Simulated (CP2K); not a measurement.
# C2H5SSi (SMILES CC([SiH2])=S): AM1, part 2 of 2

CP2K 2026.2. The steps go on from the part before.

### 3 The distorted shape at the same level

File molecule.xyz:

```xyz
9

C     -0.071577     1.178563    -0.584849
C     -0.468047    -0.250607    -0.370009
Si     0.292143    -1.338337     0.860581
S     -1.691397    -0.924787    -1.314889
H      0.314483     1.308513    -1.596519
H     -0.944757     1.823963    -0.490159
H      0.763420     1.530540     0.198030
H     -0.152877    -2.710197     0.982631
H      1.351353    -0.873637     1.745831
```

File calc.inp:

```
&GLOBAL
  PROJECT_NAME calc
  RUN_TYPE ENERGY_FORCE
  PRINT_LEVEL MEDIUM
&END GLOBAL

&FORCE_EVAL
  METHOD QS
  &DFT
    CHARGE 0
    MULTIPLICITY 2
    UKS T
    # Quickstep
    &QS
      METHOD AM1
      EPS_DEFAULT 1.0E-10
      &SE
        &COULOMB
          CUTOFF [angstrom] 50
          RC_RANGE [angstrom] 0
        &END COULOMB
        &EXCHANGE
          CUTOFF [angstrom] 50
          RC_RANGE [angstrom] 0
        &END EXCHANGE
      &END SE
    &END QS
    &POISSON
      PERIODIC NONE
      POISSON_SOLVER ANALYTIC
    &END POISSON
    &SCF
      SCF_GUESS ATOMIC
      EPS_SCF 1.0E-07
      MAX_SCF 50
      &OT ON
        MINIMIZER DIIS
        PRECONDITIONER FULL_ALL
      &END OT
      &OUTER_SCF
        EPS_SCF 1.0E-07
        MAX_SCF 5
      &END OUTER_SCF
    &END SCF
    &PRINT
      &MOMENTS
        PERIODIC F
        REFERENCE COM
        MAX_MOMENT 1
      &END MOMENTS
      &MO_CUBES
        NLUMO 1
        NHOMO -1
        WRITE_CUBE F
      &END MO_CUBES
      &HIRSHFELD OFF
      &END HIRSHFELD
    &END PRINT
  &END DFT
  # atoms, cell and kinds
  &SUBSYS
    &CELL
      ABC [angstrom] 15 16.5 15.3
      PERIODIC NONE
    &END CELL
    &TOPOLOGY
      COORD_FILE_NAME molecule.xyz
      COORD_FILE_FORMAT XYZ
      &CENTER_COORDINATES
      &END CENTER_COORDINATES
    &END TOPOLOGY
  &END SUBSYS
  &PRINT
    &FORCES ON
    &END FORCES
  &END PRINT
&END FORCE_EVAL
```

Started as:

```bash
$ OMP_NUM_THREADS=1 cp2k.psmp -i calc.inp -o calc.out
```

The program printed:

```text
CP2K| version string:                                       CP2K version 2026.2
 CP2K| Input file name                                                  calc.inp

 GLOBAL| Basis set file name                                           BASIS_SET
 GLOBAL| Potential file name                                           POTENTIAL
 GLOBAL| Coordinate file name                                       molecule.xyz
 GLOBAL| Method name                                                        CP2K
 GLOBAL| Project name                                                       calc
 GLOBAL| Run type                                                   ENERGY_FORCE
 GLOBAL| FFT library                                                       FFTW3
 GLOBAL| Diagonalization library                                       ScaLAPACK
 GLOBAL| Global print level                                               MEDIUM
 GLOBAL| Total number of message passing processes                             1
 GLOBAL| Number of threads for this process                                    1
 GLOBAL| CPU model name                                                  UNKNOWN

 CELL| Volume [angstrom^3]:                                          3786.750000
 CELL| Vector a [angstrom]:      15.000     0.000     0.000   |a| =    15.000000
 CELL| Vector b [angstrom]:       0.000    16.500     0.000   |b| =    16.500000
 CELL| Vector c [angstrom]:       0.000     0.000    15.300   |c| =    15.300000
 CELL| Angle (b,c), alpha [degree]:                                    90.000000
 CELL| Angle (a,c), beta  [degree]:                                    90.000000
 CELL| Angle (a,b), gamma [degree]:                                    90.000000
 CELL| Numerically orthorhombic:                                             YES
 CELL| Periodicity                                                          NONE

 GENERATE|  Preliminary Number of Bonds generated:                             0
 GENERATE|  Achieved consistency in connectivity generation.

                                   2008 - 2015

 SEMIEMPIRICAL|                             Coulomb Integral cutoff/taper values
 SEMIEMPIRICAL| Cutoff [a.u.]                                             94.486
 SEMIEMPIRICAL| Taper  [a.u.]                                             94.486
 SEMIEMPIRICAL| Range  [a.u.]                                              0.000

 SEMIEMPIRICAL|                            Exchange Integral cutoff/taper values
 SEMIEMPIRICAL| Cutoff [a.u.]                                             94.486
 SEMIEMPIRICAL| Taper  [a.u.]                                             94.486
 SEMIEMPIRICAL| Range  [a.u.]                                              0.000

 ATOMIC KIND INFORMATION

  1. Atomic kind: C                                     Number of atoms:       2

     Orbital Basis Set                                             Carbon_STO-6G

       Number of orbital shell sets:                                           2
       Number of orbital shells:                                               2
       Number of primitive Cartesian functions:                               12
       Number of Cartesian basis functions:                                    4
       Number of spherical basis functions:                                    4
       Norm type:                                                              2

     AE Potential information for                                         Carbon
       Gaussian exponent of the core charge distribution:               3.373250
       Electronic configuration (s p d ...):                       2   2   0   0

  2. Atomic kind: Si                                    Number of atoms:       1

     Orbital Basis Set                                            Silicon_STO-6G

       Number of orbital shell sets:                                           2
       Number of orbital shells:                                               2
       Number of primitive Cartesian functions:                               12
       Number of Cartesian basis functions:                                    4
       Number of spherical basis functions:                                    4
       Norm type:                                                              2

     AE Potential information for                                        Silicon
       Gaussian exponent of the core charge distribution:               1.623245
       Electronic configuration (s p d ...):                       2   2   0   0

  3. Atomic kind: S                                     Number of atoms:       1

     Orbital Basis Set                                             Sulfur_STO-6G

       Number of orbital shell sets:                                           2
       Number of orbital shells:                                               2
       Number of primitive Cartesian functions:                               12
       Number of Cartesian basis functions:                                    4
       Number of spherical basis functions:                                    4
       Norm type:                                                              2

     AE Potential information for                                         Sulfur
       Gaussian exponent of the core charge distribution:               1.922338
       Electronic configuration (s p d ...):                       2   4   0   0

  4. Atomic kind: H                                     Number of atoms:       5

     Orbital Basis Set                                           Hydrogen_STO-6G

       Number of orbital shell sets:                                           1
       Number of orbital shells:                                               1
       Number of primitive Cartesian functions:                                6
       Number of Cartesian basis functions:                                    1
       Number of spherical basis functions:                                    1
       Norm type:                                                              2

     AE Potential information for                                       Hydrogen
       Gaussian exponent of the core charge distribution:              12.500000
       Electronic configuration (s p d ...):                       1   0   0   0

 MOLECULE KIND INFORMATION

 All atoms are their own molecule, skipping detailed information

 TOTAL NUMBERS AND MAXIMUM NUMBERS

  Total number of            - Atomic kinds:                                   4
                             - Atoms:                                          9
                             - Shell sets:                                    13
                             - Shells:                                        13
                             - Primitive Cartesian functions:                 78
                             - Cartesian basis functions:                     21
                             - Spherical basis functions:                     21

  Maximum angular momentum of the orbital basis functions:                     1

 MODULE QUICKSTEP: ATOMIC COORDINATES IN ANGSTROM

   Atom Kind Element         X             Y             Z       Z(eff)     Mass
      1    1 C     6      7.598445      9.871680      6.990495   4.0000  12.0107
      2    1 C     6      7.201975      8.442510      7.205335   4.0000  12.0107
      3    2 Si   14      7.962165      7.354780      8.435925   4.0000  28.0855
[... 5 lines of this table left out ...]
      9    4 H     1      9.021375      7.819480      9.321175   1.0000   1.0079

 SCF PARAMETERS         Density guess:                                    ATOMIC
                        --------------------------------------------------------
                        max_scf:                                              50
                        max_scf_history:                                       0
                        max_diis:                                              4
                        --------------------------------------------------------
                        eps_scf:                                        1.00E-07
                        eps_scf_history:                                0.00E+00
                        eps_diis:                                       0.00E+00
                        eps_eigval:                                     1.00E-05
                        --------------------------------------------------------
                        level_shift [a.u.]:                             0.000000
                        --------------------------------------------------------
                        Outer loop SCF in use
                        No variables optimised in outer loop
                        eps_scf                                         1.00E-07
                        max_scf                                                5
                        No outer loop optimization
                        step_size                                       5.00E-01

 PW_GRID| Information for grid number                                          1
 PW_GRID| Cutoff [a.u.]                                                      1.0
 PW_GRID| spherical cutoff:                                                   NO
 PW_GRID|   Bounds   1             -7       7                Points:          15
 PW_GRID|   Bounds   2             -7       7                Points:          15
 PW_GRID|   Bounds   3             -7       7                Points:          15
 PW_GRID| Volume element (a.u.^3)   7.572         Volume (a.u.^3)     25554.2560
 PW_GRID| Grid span                                                    FULLSPACE

 POISSON| Solver                                                        ANALYTIC
 POISSON| Periodicity                                                       NONE

 Extrapolation method: initial_guess

 Spin 1

 Number of electrons:                                                         12
 Number of occupied orbitals:                                                 12
 Number of molecular orbitals:                                                12

 Spin 2

 Number of electrons:                                                         11
 Number of occupied orbitals:                                                 11
 Number of molecular orbitals:                                                11

 Number of orbital functions:                                                 21
 Number of independent orbital functions:                                     21

 SCF WAVEFUNCTION OPTIMIZATION

  ----------------------------------- OT ---------------------------------------
  Minimizer      : DIIS                : direct inversion
                                         in the iterative subspace
                                         using   7 DIIS vectors
                                         safer DIIS on
  Preconditioner : FULL_ALL            : diagonalization, state selective
  Precond_solver : DEFAULT
  stepsize       :    0.15000000                  energy_gap     :    0.08000000
  eps_taylor     :   0.10000E-15                  max_taylor     :             4
  ----------------------------------- OT ---------------------------------------

  Step     Update method      Time    Convergence         Total energy    Change
  ------------------------------------------------------------------------------
     1 OT DIIS     0.15E+00    0.0     0.18369889       -18.4551739877 -1.85E+01
     2 OT DIIS     0.15E+00    0.0     0.12114595       -20.3017452265 -1.85E+00
     3 OT DIIS     0.15E+00    0.0     0.08535097       -21.0841256211 -7.82E-01
[... 46 lines of this table left out ...]
    50 OT SD       0.15E+00    0.0     0.00123942       -22.0839372475 -1.15E-04

  Leaving inner SCF loop after reaching    50 steps.

  Core-core repulsion energy [eV]:                           1229.88776067153071
  Core Hamiltonian energy [eV]:                              -916.97571569711090
  Two-electron integral energy [eV]:                        -1827.69307695923430
  Electronic energy [eV]:                                   -1830.82225417672817

  Total energy [eV]:                                         -600.93449350519722

  Atomic reference energy [eV]:                               603.04503345251123
  Heat of formation [kcal/mol]:                                48.67021126230014

  outer SCF iter =    1 RMS gradient =   0.12E-02 energy =        -22.0839372475

  ----------------------------------- OT ---------------------------------------
  Minimizer      : DIIS                : direct inversion
                                         in the iterative subspace
                                         using   7 DIIS vectors
                                         safer DIIS on
  Preconditioner : FULL_ALL            : diagonalization, state selective
  Precond_solver : DEFAULT
  stepsize       :    0.15000000                  energy_gap     :    0.08000000
  eps_taylor     :   0.10000E-15                  max_taylor     :             4
  ----------------------------------- OT ---------------------------------------

  Step     Update method      Time    Convergence         Total energy    Change
  ------------------------------------------------------------------------------
     1 OT DIIS     0.15E+00    0.0     0.00174913       -22.0840472685 -1.10E-04
     2 OT DIIS     0.15E+00    0.0     0.00167204       -22.0842635547 -2.16E-04
     3 OT DIIS     0.15E+00    0.0     0.00154527       -22.0850914393 -8.28E-04
[... 27 lines of this table left out ...]
    31 OT DIIS     0.15E+00    0.0     0.00000008       -22.0915823921  4.45E-11

  *** SCF run converged in    31 steps ***

  Core-core repulsion energy [eV]:                           1229.88776067153071
  Core Hamiltonian energy [eV]:                              -915.08146015738680
  Two-electron integral energy [eV]:                        -1831.89765797072891
  Electronic energy [eV]:                                   -1831.03028914275114

  Total energy [eV]:                                         -601.14252847122043

  Atomic reference energy [eV]:                               603.04503345251123
  Heat of formation [kcal/mol]:                                43.87281059751659

  outer SCF iter =    2 RMS gradient =   0.78E-07 energy =        -22.0915823921
  outer SCF loop converged in   2 iterations or   81 steps

 POPULATION ANALYSIS

 # Atom  Element  Kind  Atomic population (alpha,beta)   Net charge  Spin moment
      1     C        1           2.065221     2.076710    -0.141932    -0.011489
      2     C        1           2.620795     1.981429    -0.602224     0.639365
      3     Si       2           1.239883     2.253289     0.506828    -1.013406
[... 5 lines of this table left out ...]
      9     H        4           0.595684     0.515772    -0.111456     0.079911
 # Total charge and spin        12.000000    11.000000    -0.000000

 SE_DIPOLE| Dipole type                                             non-periodic
 SE_DIPOLE| Moment [a.u.]          -0.09501512      -0.28312589       0.02779663
 SE_DIPOLE| Moment [Debye]         -0.24150432      -0.71963415       0.07065197
 SE_DIPOLE| Derivative [a.u.]       0.00000000       0.00000000       0.00000000

 *** WARNING in qs_scf_post_se.F:140 :: Printing of MO cube files not ***
 *** implemented for Semi-Empirical method.                           ***

 ENERGY| Total FORCE_EVAL ( QS ) energy [hartree]            -22.091582392129133

 FORCES| Atomic forces [hartree/bohr]
 FORCES|   Atom     x               y               z               |f|
 FORCES|      1  2.35772346E-02 -2.87869590E-02  3.95775599E-02   5.43227231E-02
 FORCES|      2 -7.98724114E-03 -2.25787432E-02  1.58225372E-03   2.40020665E-02
 FORCES|      3 -1.74377995E-02  3.23662854E-02 -3.13903446E-02   4.83426004E-02
[... 6 lines of this table left out ...]
 FORCES| Sum     1.54737334E-15 -2.98372438E-16 -2.77555756E-17
 FORCES| Total atomic force                                       1.57612206E-15

 MEMORY| Estimated peak process memory [MiB]                                 139

 -------------------------------------------------------------------------------
 ----                             MULTIGRID INFO                            ----
 -------------------------------------------------------------------------------
 total grid count     :          1806              cutoff [a.u.]            1.00

 -------------------------------------------------------------------------------
 -                                                                             -
 -                                T I M I N G                                  -
 -                                                                             -
 -------------------------------------------------------------------------------
 SUBROUTINE                       CALLS  ASD         SELF TIME        TOTAL TIME
                                MAXIMUM       AVERAGE  MAXIMUM  AVERAGE  MAXIMUM
 CP2K                                 1  1.0    0.004    0.004    1.741    1.741
 qs_forces                            1  2.0    0.000    0.000    1.730    1.730
 qs_energies                          1  3.0    0.000    0.000    1.726    1.726
 scf_env_do_scf                       1  4.0    0.000    0.000    1.721    1.721
 scf_env_do_scf_inner_loop           81  5.0    0.004    0.004    1.696    1.696
 qs_scf_new_mos                      81  6.0    0.000    0.000    1.570    1.570
 qs_scf_loop_do_ot                   81  7.0    0.001    0.001    1.569    1.569
 ot_scf_mini                         81  8.0    0.002    0.002    1.501    1.501
 dbcsr_multiply_generic            3615 11.3    0.085    0.085    1.362    1.362
 ot_mini                             81  9.0    0.001    0.001    1.052    1.052
 qs_ot_get_derivative               162 10.0    0.001    0.001    0.817    0.817
 qs_ot_get_derivative_diag          147 11.0    0.003    0.003    0.571    0.571
 make_m2s                          7230 12.3    0.041    0.041    0.568    0.568
 multiply_cannon                   3615 12.3    0.218    0.218    0.373    0.373
 qs_ot_get_p                        166  9.0    0.001    0.001    0.323    0.323
 -------------------------------------------------------------------------------

 -------------------------------------------------------------------------------
```

Run time: 2.1 s. Hardware: 1 thread of Arm Neoverse N1, shared host; peak memory 0.14 GiB.

### 4 What came out

This closing draws on all 2 parts.

At AM1:

| quantity | value |
| --- | --- |
| first shape: total energy | -22.09450 Eh |
| first shape: dipole moment | 0.74 D |
| first shape: heat of formation at this unrelaxed shape | 42.0 kcal/mol |
| first shape: largest force on an atom | 2.607 eV/Å |
| distorted shape: total energy | -22.09158 Eh |
| distorted shape: dipole moment | 0.76 D |
| distorted shape: heat of formation at this unrelaxed shape | 43.9 kcal/mol |
| distorted shape: largest force on an atom | 2.793 eV/Å |
| energy change with the C1–H7 bond stretched from 1.089 to 1.198 Å | 0.079 eV |

With the C1–H7 bond stretched from 1.089 to 1.198 Å the energy rises by 0.08 eV (7.7 kJ/mol). The first shape isn't relaxed at this level, so the change isn't measured from a minimum. The largest force (first shape) is 2.61 eV/Å: the shape isn't a stationary point for this species at this level.
